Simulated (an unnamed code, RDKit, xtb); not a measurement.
**Isomers of C3H8GeO2Si, a sample narrowed down**

A sample of isomers of C3H8GeO2Si is drawn. Aim: find which of them has the lowest free energy at 298.15 K, then its properties. The sample is small against all isomers, and the most stable one of this formula need not be in it.

Plan: many cheap relaxations first (GFN2-xTB), then density-functional screening, relaxation at PBE0-D3(BJ)/def2-SVP, vibrations (at GFN2-xTB) and a final energy. The numbers are computed, not measured.

## Step 1: Drawing up candidates

Isomers were taken from a list of plausible structures; this is a sample, not all of them. That gives 9 candidates.

| label | SMILES | spin |
| --- | --- | --- |
| c087 | C=C[Si@H]([GeH3])OC=O | singlet |
| c095 | C#C[Si@H](OC)[O][GeH3] | singlet |
| c145 | O=C1[CH2][GeH]([O][SiH3])[CH2]1 | singlet |
| c244 | C#C[Si@H](O)C[O][GeH3] | singlet |
| c447 | C#[C][Ge@H]([O]C)[O][SiH3] | singlet |
| c722 | CO[Si@H](O)C#[C][GeH3] | singlet |
| c726 | C=C[C@H]1[O][GeH2][O][SiH2]1 | singlet |
| c742 | O=[C]1C[C@@H](O[SiH3])[GeH2]1 | singlet |
| c933 | O=[C]1[GeH2][CH2][C@@H]1[SiH2]O | singlet |

Candidates are built by distance geometry, with a force field where one applies, in up to four conformers (letters a to d).

**Question.** With final energies at CCSD(T)/def2-SVP + MP2/def2-TZVPP - MP2/def2-SVP, which structure will this search put lowest in free energy, and by what margin?

| quantity | value |
| --- | --- |
| lowest structure found | C=C[C@H]1[O][GeH2][O][SiH2]1, singlet |
| next finalist | O=C1[CH2][GeH]([O][SiH3])[CH2]1, singlet, 5.3 kcal/mol higher in G |
| share at equilibrium, among the finalists | 100.0 % |

The lowest structure found is `C=C[C@H]1[O][GeH2][O][SiH2]1`. Among the finalists first place is clear (5.3 kcal/mol); structures outside the list aren't covered. GFN2-xTB, HF/STO-3G, r2SCAN-D4/def2-SVP, PBE0-D3(BJ)/def2-SVP, HF/def2-SVP and MP2/def2-SVP already put its bonding pattern lowest among the structures in one piece. 4 minima inside the window were never screened. Lowest found is not proven lowest: the search is finite, and each finalist counts with one conformer. Only 9 drawn patterns were tried, so whole families of isomers are missing, and the result ranks this sample alone.

One program was a development build of the unnamed code.
